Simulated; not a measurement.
# ReSbC3: a trial structure relaxed, part 3 of 4

Aim: relax a trial structure of ReSbC3 and see where it ends.

DFT PBE, scalar-relativistic, plane waves, PAW. The steps go on from the part before.

## (6) Variant: hubbard.sites [{species: Re, l: d, u_eff: 2.0}], hubbard.double_counting amf, occupations.method cold, occupations.width 0.2, n_extra_bands 8

The input, input.yaml:

```yaml
crystal:
  lattice:
    - [4.5794148072, 0.0, 0.0]
    - [-2.2897074036, 3.9658895575, 0.0]
    - [0.0, 0.0, 5.3485120142]
  atoms:
    - { symbol: Re, position: [0.0, 0.0, 0.0], spin: 2.62 }
    - { symbol: Sb, position: [0.0, 0.0, 0.5] }
    - { symbol: C, position: [0.5, 0.0, 0.5], spin: -0.17 }
    - { symbol: C, position: [0.0, 0.5, 0.5], spin: -0.17 }
    - { symbol: C, position: [0.5, 0.5, 0.5], spin: -0.17 }
basis:
  ecutwfc: 420
kpoints:
  mp_grid: { grid: [12, 12, 8] }
hamiltonian:
  xc: pbe
  hubbard: { sites: [{ species: Re, l: d, u_eff: 2.0 }], double_counting: amf }
scf:
  occupations: { method: cold, width: 0.2 }
  n_extra_bands: 8
output:
  forces: true
  eigenvalues: true
  stress: true
magnetization:
  spin_polarized: true
```

Launch:

```sh
$ dft run input.yaml --threads 1 --pin off --max-ram 2048MiB --backend cpu --events-out ev --progress --plain --runs-dir out
```

Standard output:

```text
Warning: RAYON_NUM_THREADS=1 ignored (pool sized by the plan → 1); use --threads N
Re: projections on atomic orbitals take those of the free atom [Kr 4d10 4f14] 5s2 5p6 5d5 6s2, of charge +0.00 (hamiltonian.pseudopotentials.projection_atoms); the dataset's partial waves leave at most 7.1e-5 of an orbital's norm unspanned inside its sphere
Sb: projections on atomic orbitals take those of the free atom [Kr] 4d10 5s2 5p3, of charge +0.00 (hamiltonian.pseudopotentials.projection_atoms); the dataset's partial waves leave at most 3.6e-6 of an orbital's norm unspanned inside its sphere
C: projections on atomic orbitals take those of the free atom [He] 2s2 2p2, of charge +0.00 (hamiltonian.pseudopotentials.projection_atoms); the dataset's partial waves leave at most 3.7e-9 of an orbital's norm unspanned inside its sphere
scf.n_extra_bands = 8 over 21 filled bands (N_el = 42.0): the run solves 29 bands
Engine: dft, aarch64-unknown-linux-gnu
Pseudopotentials: kind: paw
Pseudopotential: Re, paw, valence charge 15, recommended cutoff 420 eV (normal), Re.paw
Pseudopotential: Sb, paw, valence charge 15, recommended cutoff 420 eV (normal), Sb.paw
Pseudopotential: C, paw, valence charge 4, recommended cutoff 420 eV (normal), C.paw
Functional definition: PBE
  parameter kappa = 0.804
  parameter beta = 0.06672455060314922
  exchange = pbe_x(kappa = kappa, mu = beta*pi^2/3)
  correlation = pbe_c(beta = beta)
Crystal: 5 atoms, lattice volume = 97.137 Å³
Basis set: ecut = 420 eV, 1883 PW (Γ), exchange–correlation on 64×64×72 points (8 copies of the dense FFT grid, shifted against one another)
Bands: 29, of which v1, the nominal top of the filled ones, is band 21 counted from 1 (20 counted from 0)
Symmetry: 24 space group operations
Space group: P6/mmm (ITA 191), of the structure as read, at distance tolerance 4.6e-5 Å
Magnetic group: BNS 191.233 (UNI 1463), of the structure as read, at distance tolerance 4.6e-5 Å
k-points: 95 of 1152
Non-local potential: Re, projectors of the file, l = 0: 3, l = 1: 2, l = 2: 2, l = 3: 1
Non-local potential: Sb, projectors of the file, l = 0: 2, l = 1: 2, l = 2: 2, l = 3: 2
Non-local potential: C, projectors of the file, l = 0: 2, l = 1: 2, l = 2: 1
PAW form: soft (Blöchl's): semilocal exchange-correlation on the pseudo side does not see the compensation charge
PAW one-centre angular grid: Re, 590 points (default); XC on 64 Gauss nodes
PAW one-centre angular grid: Sb, 590 points (default); XC on 64 Gauss nodes
PAW one-centre angular grid: C, 110 points (default); XC on 64 Gauss nodes
Initial density: superposition of atomic densities (chi_scale 0.1, normalization cell, long waves kept (reshape's long-wave potential 0.07 eV rms))
Starting moments: Σ|m| = 3.13 μB on 4 of 5 sites
Initial wavefunctions: pseudopotential atomic-orbital guess
Functional: x = pbe(κ = 0.804, μ = 0.2195149727645171), c = pbe(β = 0.06672455060314922)
SCF iter   1: F=—  HF=-18085.528155 eV  |F-HF|=—  |Δ(HF+E_count)|=         —  Δρ=5.10e-2 (↑3.47e-2 ↓5.10e-2)  dr2=9.19e0  dr2_m=8.29e-1  M=2.023 μB ∫|m|=2.742 μB  β_m=0.30  ethr=3.10e-3  ⟨swp⟩=5.2  Hψ=22163  notcnv=0
preconditioner: auto → Kerker (q_TF=auto, 2.372 Å⁻¹)  [metal: Δε(μ)=0.004 eV  Ē_g=6.635 eV  σ=0.200 eV  W_gap=0.01  n_scr=22 (ndim 8)  ℏωp=18.5 eV  f_vac=0.034  D(μ)=6.48/eV (n_scr^D=70)]
spin=Collinear: Kerker preconditioning applied to the charge; magnetization (m = ρ↑ − ρ↓) channel mixes plain (no charge-response kernel on spin).
SCF iter   2: F=—  HF=-18084.994651 eV  |F-HF|=—  |Δ(HF+E_count)|=   5.34e-1  S|Δr|=    0.00e0  Δρ=2.65e-2 (↑2.65e-2 ↓2.65e-2)  dr2=1.60e0  dr2_m=4.15e-1  M=2.600 μB ∫|m|=3.540 μB  β_m=1.00  ethr=3.10e-3  ⟨swp⟩=2.0  Hψ=8617  notcnv=0  defer=128
SCF iter   3: F=—  HF=-18085.311902 eV  |F-HF|=—  |Δ(HF+E_count)|=   3.17e-1  S|Δr|=    0.00e0  Δρ=1.31e-2 (↑1.23e-2 ↓1.31e-2)  dr2=5.78e-1  dr2_m=5.06e-2  M=3.116 μB ∫|m|=4.098 μB  β_m=1.00  ethr=3.10e-3  ⟨swp⟩=2.2  Hψ=7493  notcnv=0  defer=118
SCF iter   4: F=—  HF=-18085.296064 eV  |F-HF|=—  |Δ(HF+E_count)|=   1.58e-2  S|Δr|=    0.00e0  Δρ=5.08e-3 (↑5.08e-3 ↓4.92e-3)  dr2=1.03e-1  dr2_m=4.02e-3  M=3.291 μB ∫|m|=4.186 μB  β_m=0.30  ethr=1.38e-3  ⟨swp⟩=2.5  Hψ=10068  notcnv=0  defer=188
SCF iter   5: F=—  HF=-18085.305554 eV  |F-HF|=—  |Δ(HF+E_count)|=   9.49e-3  S|Δr|=    0.00e0  Δρ=3.66e-3 (↑2.44e-3 ↓3.66e-3)  dr2=2.62e-2  dr2_m=5.13e-3  M=3.333 μB ∫|m|=4.300 μB  β_m=1.00  ethr=2.46e-4  ⟨swp⟩=1.5  Hψ=6642  notcnv=0  defer=236
SCF iter   6: F=—  HF=-18085.327508 eV  |F-HF|=—  |Δ(HF+E_count)|=   2.20e-2  S|Δr|=    0.00e0  Δρ=3.17e-3 (↑1.29e-3 ↓3.17e-3)  dr2=5.18e-2  dr2_m=1.55e-3  M=3.405 μB ∫|m|=4.406 μB  β_m=1.00  ethr=6.24e-5  ⟨swp⟩=2.0  Hψ=6626  notcnv=0  defer=236
SCF iter   7: F=—  HF=-18085.333985 eV  |F-HF|=—  |Δ(HF+E_count)|=   6.48e-3  S|Δr|=    0.00e0  Δρ=1.55e-3 (↑8.68e-4 ↓1.55e-3)  dr2=1.39e-2  dr2_m=2.80e-4  M=3.418 μB ∫|m|=4.422 μB  β_m=1.00  ethr=6.24e-5  ⟨swp⟩=1.5  Hψ=5385  notcnv=0  defer=236
SCF iter   8: F=—  HF=-18085.339716 eV  |F-HF|=—  |Δ(HF+E_count)|=   5.73e-3  S|Δr|=    0.00e0  Δρ=7.60e-4 (↑3.14e-4 ↓7.60e-4)  dr2=5.82e-4  dr2_m=1.93e-4  M=3.413 μB ∫|m|=4.406 μB  β_m=0.30  ethr=3.30e-5  ⟨swp⟩=1.5  Hψ=5609  notcnv=0  defer=234
Mixer restart at iter 8: flushing history
spin-set hold released at iteration 8 (site moments contracting): the magnetisation degrees of freedom join the quasi-Newton model from the next iteration; the mixer history was flushed
SCF iter   9: F=—  HF=-18085.344528 eV  |F-HF|=—  |Δ(HF+E_count)|=   4.81e-3  S|Δr|=    0.00e0  Δρ=9.99e-4 (↑2.75e-4 ↓9.99e-4)  dr2=4.39e-4  dr2_m=3.08e-4  M=3.405 μB ∫|m|=4.403 μB  β_m=0.60  ethr=1.38e-6  ⟨swp⟩=1.7  Hψ=6218  notcnv=0  defer=223
SCF iter  10: F=—  HF=-18085.355996 eV  |F-HF|=—  |Δ(HF+E_count)|=   1.15e-2  S|Δr|=    0.00e0  Δρ=1.21e-3 (↑3.78e-4 ↓1.21e-3)  dr2=5.73e-4  dr2_m=4.38e-4  M=3.367 μB ∫|m|=4.405 μB  β_m=0.82  ethr=1.04e-6  ⟨swp⟩=2.5  Hψ=9509  notcnv=0  defer=223
SCF iter  11: F=—  HF=-18085.358912 eV  |F-HF|=—  |Δ(HF+E_count)|=   2.92e-3  S|Δr|=    0.00e0  Δρ=7.97e-4 (↑4.16e-4 ↓7.97e-4)  dr2=1.12e-3  dr2_m=2.06e-4  M=3.331 μB ∫|m|=4.410 μB  β_m=0.91  ethr=1.04e-6  ⟨swp⟩=2.1  Hψ=9859  notcnv=0  defer=217
SCF iter  12: F=—  HF=-18085.360182 eV  |F-HF|=—  |Δ(HF+E_count)|=   1.27e-3  S|Δr|=    0.00e0  Δρ=3.66e-4 (↑3.25e-4 ↓3.66e-4)  dr2=1.45e-4  dr2_m=9.42e-5  M=3.279 μB ∫|m|=4.438 μB  β_m=0.96  ethr=1.04e-6  ⟨swp⟩=2.1  Hψ=9490  notcnv=0  defer=218
SCF iter  13: F=—  HF=-18085.360390 eV  |F-HF|=—  |Δ(HF+E_count)|=   2.07e-4  S|Δr|=    0.00e0  Δρ=2.42e-4 (↑2.42e-4 ↓2.20e-4)  dr2=4.88e-5  dr2_m=4.46e-5  M=3.252 μB ∫|m|=4.453 μB  β_m=0.98  ethr=3.46e-7  ⟨swp⟩=2.0  Hψ=7699  notcnv=0  defer=219
SCF iter  14: F=—  HF=-18085.360609 eV  |F-HF|=—  |Δ(HF+E_count)|=   2.19e-4  S|Δr|=    0.00e0  Δρ=1.13e-4 (↑8.49e-5 ↓1.13e-4)  dr2=7.27e-6  dr2_m=7.98e-6  M=3.205 μB ∫|m|=4.482 μB  β_m=0.99  ethr=1.16e-7  ⟨swp⟩=2.2  Hψ=8481  notcnv=0  defer=223
SCF iter  15: F=—  HF=-18085.360645 eV  |F-HF|=—  |Δ(HF+E_count)|=   3.61e-5  S|Δr|=    0.00e0  Δρ=4.32e-5 (↑4.23e-5 ↓4.32e-5)  dr2=6.27e-6  dr2_m=1.13e-6  M=3.186 μB ∫|m|=4.492 μB  β_m=0.99  ethr=1.73e-8  ⟨swp⟩=2.6  Hψ=9129  notcnv=0  defer=223
SCF iter  16: F=—  HF=-18085.360648 eV  |F-HF|=—  |Δ(HF+E_count)|=   2.91e-6  S|Δr|=    0.00e0  Δρ=1.84e-5 (↑1.23e-5 ↓1.84e-5)  dr2=1.16e-6  dr2_m=1.36e-7  M=3.179 μB ∫|m|=4.495 μB  β_m=0.99  ethr=1.49e-8  ⟨swp⟩=2.1  Hψ=8286  notcnv=0  defer=223
SCF iter  17: F=—  HF=-18085.360649 eV  |F-HF|=—  |Δ(HF+E_count)|=   1.02e-6  S|Δr|=    0.00e0  Δρ=6.25e-6 (↑4.02e-6 ↓6.25e-6)  dr2=9.49e-8  dr2_m=1.52e-8  M=3.177 μB ∫|m|=4.496 μB  β_m=1.00  ethr=2.38e-10  ⟨swp⟩=7.9  Hψ=24036  notcnv=0
SCF iter  18: F=-18085.360649 eV  HF=-18085.360649 eV  |F-HF|=1.45e-8  |Δ(HF+E_count)|=   2.63e-7  S|Δr|=    0.00e0  Δρ=9.69e-7 (↑9.24e-7 ↓9.69e-7)  dr2=3.65e-9  dr2_m=8.52e-11  M=3.176 μB ∫|m|=4.497 μB  ethr=2.26e-10  ⟨swp⟩=5.0  Hψ=19866  notcnv=0
SCF 1 converged in 18 iterations: F = -18085.360649 eV  dr2 = 3.65e-9
this state was not tested for a lower state beside it, because cold or Methfessel-Paxton smearing, or corrected tetrahedra, fill the levels in a way that the test cannot read (fill_not_monotonic; see scf.lower_state_search)
SCF converged after 18 iterations
Magnetization: 3.1758 μB (22.5879 up, 19.4121 down)
Absolute magnetization: 4.4965 μB (∫|ρ↑−ρ↓|, with the PAW one-centre terms)
Spin contamination: 0.6210 ħ² per cell (⟨S²⟩ above its minimum at these occupations)
Per-site moments (μB) at R_I (Å): [(2.7054585959157533, 1.10313060292875), (-0.00834719891642638, 0.9445043039847838), (-0.15549465524147899, 0.9445043039847838), (-0.15549465524147904, 0.9445043039847838), (-0.15549465524147899, 0.9445043039847838)]
Free energy (F): -18085.360649 eV
Harris-Foulkes:  -18085.360649 eV  (|F-HF|=1.45e-8)
Internal energy: -18085.350589 eV  (E = F + TS)
E sigma→0 (E₀):  -18085.357296 eV
Entropy (-TS):   -0.010060 eV (-2.012 meV/atom)
Fermi energy:    7.419236 eV
--- Per-component energies (eV) ---
  E_band       = -506.916667
  E_kinetic    = 974.596529
  E_local      = -3973.436007  (includes V_loc(G=0)·N_el)
  E_nonlocal   = 508.677937
  E_hartree    = 1602.036138
  E_xc         = -672.522234
  E_vxc        = -560.566227  (∫ρ·V_xc dr)
  E_hubbard    = -0.306288  (on-site DFT+U / exact-exchange correction)
  E_vhub       = -0.612575  (the Hubbard potential's part of the band-sum identity)
  E_paw        = -13532.913137  (= ΣΔE_a)
  E_vpaw       = -659.647472  (= ΣTr[D̂ρ^β])
  E_aug_tail   = -0.000076  (compensation charges beyond the density's cutoff)
  E_ewald      = -2991.483452
  E_smearing   = -0.010060  (= −TS)
  E_closure    = -0.000000  (closes the sum)
  Σ components = -18085.360649   (vs F -18085.360649, Δ=0.00e0)
DFT+U double counting: amf (around mean field; hamiltonian.hubbard.double_counting)
--- Forces (eV/Å), atoms counted from 1 ---
  atom   1  Re     0.00000000     0.00000000     0.00000000
  atom   2  Sb    -0.00000000    -0.00000000     0.00000000
  atom   3  C      0.00000000     0.00000000     0.00000000
  atom   4  C      0.00000000     0.00000000     0.00000000
  atom   5  C      0.00000000     0.00000000     0.00000000
  max |Σ_I F_I| component: 6.57e-31 eV/Å
--- Stress (GPa, compression-positive) ---
       -0.021921      -0.000000       0.000000
        0.000000      -0.021921       0.000000
        0.000000       0.000000      -1.195687
  P = ⅓ Tr σ = -0.4132 GPa (-4.132 kbar)
--- Band table (eV; the first three rows and the last of 190) ---
  k-point 0 ↑: bands = ["-72.9994", "-35.2401", "-35.2401", "-34.8937", "-21.8910", "-21.8910", "-21.8288", "-21.7718", "-21.7718", "-7.1620", "0.3229", "0.3229", "1.0961", "1.0961", "1.5783", "2.4714", "2.9156", "4.9202", "5.6691", "5.6691", "5.7402", "5.7402", "8.6263", "8.6263", "8.6936", "9.4101", "10.1431", "12.6606", "12.6606"]
  k-point 1 ↑: bands = ["-72.9994", "-35.2401", "-35.2401", "-34.8946", "-21.8910", "-21.8910", "-21.8255", "-21.7716", "-21.7716", "-7.1432", "0.3266", "0.3266", "1.0752", "1.0752", "1.5481", "2.4726", "2.7427", "5.1425", "5.7070", "5.7070", "5.7315", "5.7315", "7.9136", "8.6669", "8.6669", "10.1431", "10.3782", "12.6614", "12.6614"]
  k-point 2 ↑: bands = ["-72.9993", "-35.2402", "-35.2402", "-34.8967", "-21.8910", "-21.8910", "-21.8175", "-21.7711", "-21.7711", "-7.0968", "0.3355", "0.3355", "1.0262", "1.0262", "1.4068", "2.4755", "2.5473", "5.3510", "5.6300", "5.6300", "5.8854", "5.8854", "7.3856", "8.7619", "8.7619", "10.1435", "11.5636", "12.6630", "12.6630"]
  k-point 94 ↓: bands = ["-71.6016", "-33.4366", "-33.1902", "-33.1902", "-21.8938", "-21.8938", "-21.8065", "-21.7777", "-21.7777", "-4.6741", "-4.3010", "-4.3010", "2.2970", "2.4413", "4.3775", "4.3775", "5.2939", "5.2939", "7.2300", "8.1008", "8.1008", "9.0408", "9.0408", "9.2419", "9.2419", "9.4285", "9.7220", "10.8317", "12.9453"]
Occupation matrices written to <dir>
```

Wall time 58 s (1 thread of Arm Neoverse V2, shared host); peak memory 0.82 GiB.

```csv
run,ending,energy change,pressure (GPa),gap (eV),abs. moment (μB),force (eV/Å),cycles,time
step 5,converged,0,0.0,0.00,4.46,0.00,-,4.5 min
variant,converged,-37.0 meV/atom (σ→0) (U changed: no physical gain or loss),-0.4,0.00,4.50,0.00,18,58 s
```

Changing the Hubbard U, smearing and band count moves the energy by -37.0 meV/atom (σ→0 values), and the pressure goes from 0.0 to -0.4 GPa. The U term adds an energy of its own, so the shift says nothing about which run is better.

(Part 3 of 4 ends here.)
